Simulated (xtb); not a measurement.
**C3H6OSi (SMILES C=C1[SiH2]C1O): GFN2-xTB (GBSA chcl3)**

Aim: a geometry optimisation of C3H6OSi. 

The results are computed with xtb 6.7.1 later snapshot.

6 further runs of the same task are left out: 6 set aside as unsound or not needed.

**1. The structure to begin with**

The species is C3H6OSi (11 atoms), meant as a singlet with charge 0. SMILES: `C=C1[SiH2]C1O`. The shape is that of a GFN2-xTB optimisation. This is one conformer, not always the lowest. The run starts from this shape.

Bond lengths: C1–C2 1.318 Å, C2–Si3 1.863 Å, C2–C4 1.501 Å, Si3–C4 1.924 Å, C4–O5 1.405 Å, C1–H6 1.079 Å, C1–H7 1.082 Å, Si3–H8 1.454 Å, Si3–H9 1.450 Å, C4–H10 1.086 Å, O5–H11 0.963 Å. Some angles: C1–C2–Si3 151.7°, C1–C2–C4 135.4°, Si3–C2–C4 68.8°, C2–Si3–C4 46.7°, C2–C4–Si3 64.5°, C2–C4–O5 119.9°, Si3–C4–O5 127.6°, C2–C1–H6 122.2°, C2–C1–H7 121.8°, C2–Si3–H8 116.6°.

**2. A geometry optimisation at GFN2-xTB (GBSA chcl3)**

Contents of start.xyz:

```xyz
11

C     -0.525490     1.676920     0.321370
C      0.049650     0.491380     0.348200
Si     0.186600    -1.250500     0.993300
C      0.673040    -0.416630    -0.671080
O      0.061290    -0.585500    -1.925140
H     -1.043370     2.083640     1.176330
H     -0.473280     2.315750    -0.550780
H     -1.048930    -2.011200     1.080750
H      1.266660    -1.608060     1.891540
H      1.736270    -0.271640    -0.840930
H     -0.882430    -0.424170    -1.823550
```

The run is started by

```sh
$ xtb start.xyz -u 0 --opt --gbsa chcl3 --parallel 1 > start.out 2> xtb.err
```

What it wrote:

```text
* xtb version 6.7.1
   ID    Z sym.   atoms
    1    6 C      1, 2, 4
    2   14 Si     3
    3    8 O      5
    4    1 H      6-11

           -------------------------------------------------
          |                Calculation Setup                |
           -------------------------------------------------

          program call               : xtb start.xyz -u 0 --opt --gbsa chcl3 --parallel 1
          coordinate file            : start.xyz
          omp threads                :                     1

           -------------------------------------------------
          |                 G F N 2 - x T B                 |
           -------------------------------------------------

      * Hamiltonian:
        H0-scaling (s, p, d)           1.850000    2.230000    2.230000
        zeta-weighting                 0.500000
      * Dispersion:
        s8                             2.700000
        a1                             0.520000
        a2                             5.000000
        s9                             5.000000
      * Repulsion:
        kExp                           1.500000    1.000000
        rExp                           1.000000
      * Coulomb:
        alpha                          2.000000
        third order                    shell-resolved
        anisotropic                    true
        a3                             3.000000
        a5                             4.000000
        cn-shift                       1.200000
        cn-exp                         4.000000
        max-rad                        5.000000

      * Solvation model:               GBSA
        Solvent                        chcl3
        Parameter file                 internal GFN2-xTB/GBSA
        Dielectric constant                4.8100E+00
        Reference state                gsolv [1 M gas/solution]
        Free energy shift                  4.1068E-03 Eh       2.5771E+00 kcal/mol
        Temperature                        2.9815E+02 K
        Density                            1.4900E+00 kg/L
        Solvent mass                       1.1938E+02 g/mol
        Interaction kernel             Still
        Born radius scaling (c1)           1.3539E+00
        Born radii integrator          GBOBC
        Born offset                        1.4626E-02 a0       2.7639E-02 AA
        H-bond correction              false
        Ion screening                  false
        Surface tension                    1.0000E-05 Eh       1.5569E+01 dyn/cm
        Grid points                               230 per atom

          ...................................................
          :                      SETUP                      :
          :.................................................:
          :  # basis functions                  32          :
          :  # atomic orbitals                  31          :
          :  # shells                           17          :
          :  # electrons                        28          :
          :  max. iterations                   250          :
          :  Hamiltonian                  GFN2-xTB          :
          :  restarted?                      false          :
          :  GBSA solvation                   true          :
          :  PC potential                    false          :
          :  electronic temp.          300.0000000     K    :
          :  accuracy                    1.0000000          :
          :  -> integral cutoff          0.2500000E+02      :
          :  -> integral neglect         0.1000000E-07      :
          :  -> SCF convergence          0.1000000E-05 Eh   :
          :  -> wf. convergence          0.1000000E-03 e    :
          :  Broyden damping             0.4000000          :
          :  net charge                          0          :
          :  unpaired electrons                  0          :
          ...................................................

 iter      E             dE          RMSdq      gap      omega  full diag
   1    -15.3022429 -0.153022E+02  0.608E+00    3.25       0.0  T
   2    -15.3519238 -0.496809E-01  0.267E+00    2.94       1.0  T
   3    -15.3490951  0.282868E-02  0.263E+00    3.04       1.0  T
[... 8 lines of this table left out ...]
  12    -15.3671362  0.500270E-09  0.725E-04    2.97      41.6  T

   *** convergence criteria satisfied after 12 iterations ***

         #    Occupation            Energy/Eh            Energy/eV
      -------------------------------------------------------------
         1        2.0000           -0.7369919             -20.0546
       ...           ...                  ...                  ...
         8        2.0000           -0.4882448             -13.2858
         9        2.0000           -0.4782829             -13.0147
        10        2.0000           -0.4608998             -12.5417
[... 8 lines of this table left out ...]
        19                         -0.1149048              -3.1267
       ...                                ...                  ...
        31                          0.7339298              19.9712
      -------------------------------------------------------------
                  HL-Gap            0.1092922 Eh            2.9740 eV
             Fermi-level           -0.2913672 Eh           -7.9285 eV

[... 12 lines left out ...]
         :: total energy             -15.174502597654 Eh    ::
[... 38 lines left out ...]
          :   energy convergence         0.5000000E-05 Eh   :
          :   grad. convergence          0.1000000E-02 Eh/α :
[... 26 lines left out ...]
 * total energy  :   -15.1745026 Eh     change       -0.1662810E-08 Eh
[... 16 lines left out ...]
 * total energy  :   -15.1746059 Eh     change       -0.1032707E-03 Eh
[... 16 lines left out ...]
 * total energy  :   -15.1746385 Eh     change       -0.3259759E-04 Eh
[... 16 lines left out ...]
 * total energy  :   -15.1746402 Eh     change       -0.1747428E-05 Eh
[... 18 lines left out ...]
 * total energy  :   -15.1746521 Eh     change       -0.1186645E-04 Eh
[... 16 lines left out ...]
 * total energy  :   -15.1746597 Eh     change       -0.7660028E-05 Eh
[... 17 lines left out ...]
 * total energy  :   -15.1746649 Eh     change       -0.5158168E-05 Eh
[... 18 lines left out ...]
 * total energy  :   -15.1746684 Eh     change       -0.3545350E-05 Eh
[... 4 lines left out ...]
   *** GEOMETRY OPTIMIZATION CONVERGED AFTER 8 ITERATIONS ***
[... 2 lines left out ...]
 total energy gain   :        -0.0001658 Eh       -0.1041 kcal/mol
[... 15 lines left out ...]
 final structure:
[... 40 lines left out ...]
          |                Final Singlepoint                |
[... 18 lines left out ...]
          :  -> SCF convergence          0.1000000E-05 Eh   :
          :  -> wf. convergence          0.1000000E-03 e    :
[... 10 lines left out ...]
   *** convergence criteria satisfied after 3 iterations ***
[... 25 lines left out ...]
         :::::::::::::::::::::::::::::::::::::::::::::::::::::
         ::                     SUMMARY                     ::
         :::::::::::::::::::::::::::::::::::::::::::::::::::::
         :: total energy             -15.174668445036 Eh    ::
         :: w/o Gsasa/hb/shift       -15.170296549096 Eh    ::
         :: gradient norm              0.000758739295 Eh/a0 ::
         :: HOMO-LUMO gap              3.013858591078 eV    ::
         ::.................................................::
         :: SCC energy               -15.365723258581 Eh    ::
         :: -> isotropic ES            0.044283171963 Eh    ::
         :: -> anisotropic ES          0.000445013355 Eh    ::
         :: -> anisotropic XC          0.006207113836 Eh    ::
         :: -> dispersion             -0.006299872602 Eh    ::
         :: -> Gsolv                  -0.009931659592 Eh    ::
         ::    -> Gelec               -0.005559763651 Eh    ::
         ::    -> Gsasa               -0.008478690715 Eh    ::
         ::    -> Ghb                  0.000000000000 Eh    ::
         ::    -> Gshift               0.004106794775 Eh    ::
         :: repulsion energy           0.191054813545 Eh    ::
         :: add. restraining           0.000000000000 Eh    ::
         :: total charge              -0.000000000000 e     ::
         :::::::::::::::::::::::::::::::::::::::::::::::::::::

           -------------------------------------------------
          |                Property Printout                |
           -------------------------------------------------

    * Orbital Energies and Occupations

         #    Occupation            Energy/Eh            Energy/eV
      -------------------------------------------------------------
         1        2.0000           -0.7374374             -20.0667
         2        2.0000           -0.6886657             -18.7395
         3        2.0000           -0.6046173             -16.4525
[... 21 lines of this table left out ...]
        25                          0.2164097               5.8888
       ...                                ...                  ...
        31                          0.7275976              19.7989
      -------------------------------------------------------------
                  HL-Gap            0.1107573 Eh            3.0139 eV
             Fermi-level           -0.2923358 Eh           -7.9549 eV

     #   Z          covCN         q      C6AA      α(0)
     1   6          2.833    -0.084    30.082     8.988
     2   6          2.837    -0.117    30.946     9.116
     3  14          3.594     0.406   100.548    19.265
[... 7 lines of this table left out ...]
    11   1          0.805     0.293     0.743     1.354

 Mol. C6AA /au·bohr⁶  :       1590.790233
 Mol. C8AA /au·bohr⁸  :      49395.568434
 Mol. α(0) /au        :         65.682209

Wiberg/Mayer (AO) data.
largest (>0.10) Wiberg bond orders for each atom

 ---------------------------------------------------------------------------
     #   Z sym  total        # sym  WBO       # sym  WBO       # sym  WBO
 ---------------------------------------------------------------------------
     1   6      3.993 --     2      1.945     6      0.971     7      0.963
     2   6      3.940 --     1      1.945     4      1.013     3      0.882
     3  14      3.580 --     2      0.882     8      0.874     9      0.873
                             4      0.820
     4   6      3.882 --     2      1.013     5      0.978    10      0.966
                             3      0.820
     5   8      1.969 --     4      0.978    11      0.901
     6   1      0.999 --     1      0.971
     7   1      0.999 --     1      0.963
     8   1      0.997 --     3      0.874
     9   1      0.997 --     3      0.873
    10   1      1.000 --     4      0.966
    11   1      0.914 --     5      0.901
 ---------------------------------------------------------------------------

Topologies differ in total number of bonds
Writing topology from bond orders to xtbtopo.mol

molecular dipole:
                 x           y           z       tot (Debye)
 q only:       -0.397      -0.486       1.119
   full:       -0.510      -0.357       1.032       3.063
molecular quadrupole (traceless):
                xx          xy          yy          xz          yz          zz
 q only:        1.300       0.077       1.780       2.605      -2.763      -3.080
  q+dip:        2.400      -0.188       2.863       2.892      -4.018      -5.264
   full:        2.441       0.314       1.973       3.125      -3.936      -4.414

           -------------------------------------------------
          |                Geometry Summary                 |
           -------------------------------------------------

      molecular mass/u    :       86.1647558
   center of mass at/Å    :        0.0929719      -0.2634625      -0.0209049
  moments of inertia/u·Å² :        0.1090109E+03   0.1241583E+03   0.2107454E+03
rotational constants/cm⁻¹ :        0.1546417E+00   0.1357753E+00   0.7999053E-01

 * 10 selected distances

     #   Z          #   Z                                           value/Å
     1   6          2   6                                         1.3182245
     2   6          3  14                                         1.8643444
     3  14          4   6                                         1.9236279 (max)
     4   6          5   8                                         1.4170274
     1   6          6   1                                         1.0793221
     1   6          7   1                                         1.0831913
     3  14          8   1                                         1.4532710
     3  14          9   1                                         1.4490629
     4   6         10   1                                         1.0868865
     5   8         11   1                                         0.9650016 (min)

 * 6 distinct bonds (by element types)

   Z      Z             #   av. dist./Å        max./Å        min./Å
   1 H    6 C           3     1.0831333     1.0868865     1.0793221
   6 C    6 C           1     1.3182245     1.3182245     1.3182245
   1 H    8 O           1     0.9650016     0.9650016     0.9650016
   6 C    8 O           1     1.4170274     1.4170274     1.4170274
   1 H   14 Si          2     1.4511670     1.4532710     1.4490629
   6 C   14 Si          2     1.8939862     1.9236279     1.8643444

optimized geometry written to: xtbopt.xyz

           -------------------------------------------------
          | TOTAL ENERGY              -15.174668445036 Eh   |
          | GRADIENT NORM               0.000758739295 Eh/α |
          | HOMO-LUMO GAP               3.013858591078 eV   |
           -------------------------------------------------

------------------------------------------------------------------------
------------------------------------------------------------------------
 total:
 * wall-time:     0 d,  0 h,  0 min,  0.054 sec
 *  cpu-time:     0 d,  0 h,  0 min,  0.054 sec
 * ratio c/w:     1.000 speedup
 SCF:
 * wall-time:     0 d,  0 h,  0 min,  0.006 sec
 *  cpu-time:     0 d,  0 h,  0 min,  0.006 sec
 * ratio c/w:     1.000 speedup
 ANC optimizer:
 * wall-time:     0 d,  0 h,  0 min,  0.040 sec
 *  cpu-time:     0 d,  0 h,  0 min,  0.040 sec
 * ratio c/w:     1.000 speedup
```

Standard error:

```text
normal termination of xtb
```

It also wrote xtbopt.xyz:

```text
11
 energy: -15.174668445036 gnorm: 0.000758739295 xtb: 6.7.1
C           -0.51886972997872        1.68856108921620        0.32863406669700
C            0.04745449206007        0.49846471855553        0.35438527315509
Si           0.17816867307218       -1.24691322530602        0.99652947997816
C            0.67336406423113       -0.41142112691314       -0.66391564526577
O            0.06433767138552       -0.56528308232656       -1.93410445053990
H           -1.03552060488803        2.09620348980097        1.18410797006255
H           -0.46413990356331        2.32811755055882       -0.54387693972383
H           -1.05835674091841       -2.00873266218086        1.04783490852599
H            1.26928395454674       -1.60827920924868        1.87894945785763
H            1.73547818983409       -0.25983720447929       -0.83786384758204
H           -0.89119006578125       -0.51089033767698       -1.81067027316489
```

Run time: 0.067 s. Hardware: 1 thread of Arm Neoverse V1, shared host.

The path in brief:

```
step  energy from the first frame kept (eV)
   0                                 0.0000
   1                                -0.0028
   2                                -0.0037
   3                                -0.0037
   4                                -0.0041
   5                                -0.0043
   6                                -0.0044
   7                                -0.0045
```

After the run. Bond lengths: C1–C2 1.318 Å, C2–Si3 1.864 Å, C2–C4 1.502 Å, Si3–C4 1.924 Å, C4–O5 1.417 Å, C1–H6 1.079 Å, C1–H7 1.083 Å, Si3–H8 1.453 Å, Si3–H9 1.449 Å, C4–H10 1.087 Å, O5–H11 0.965 Å. Some angles: C1–C2–Si3 151.9°, C1–C2–C4 135.4°, Si3–C2–C4 68.7°, C2–Si3–C4 46.7°, C2–C4–Si3 64.6°, C2–C4–O5 119.6°, Si3–C4–O5 128.0°, C2–C1–H6 122.1°, C2–C1–H7 121.8°, C2–Si3–H8 116.3°.

**3. Results**

At GFN2-xTB (GBSA chcl3):

| quantity | value |
| --- | --- |
| total energy at the end | -15.17467 Eh |
| dipole moment | 3.06 D |
| HOMO energy | -9.46 eV |
| LUMO energy | -6.45 eV |
| HOMO–LUMO gap | 3.01 eV |
| dispersion energy | -16.54 kJ/mol |
| solvent term in the energy | -26.1 kJ/mol |
| mean polarisability (D4 model) | 65.7 bohr³ |

**Reading.** At the final geometry: Bond lengths: C1–C2 1.318 Å, C2–Si3 1.864 Å, C2–C4 1.502 Å, Si3–C4 1.924 Å, C4–O5 1.417 Å, C1–H6 1.079 Å, C1–H7 1.083 Å, Si3–H8 1.453 Å, Si3–H9 1.449 Å, C4–H10 1.087 Å, O5–H11 0.965 Å. Some angles: C1–C2–Si3 151.9°, C1–C2–C4 135.4°, Si3–C2–C4 68.7°, C2–Si3–C4 46.7°, C2–C4–Si3 64.6°, C2–C4–O5 119.6°, Si3–C4–O5 128.0°, C2–C1–H6 122.1°, C2–C1–H7 121.8°, C2–Si3–H8 116.3°. The optimisation took 8 steps and changed the energy by -0.005 eV. Mulliken charges run from -0.48 on O5 to +0.41 on Si3.
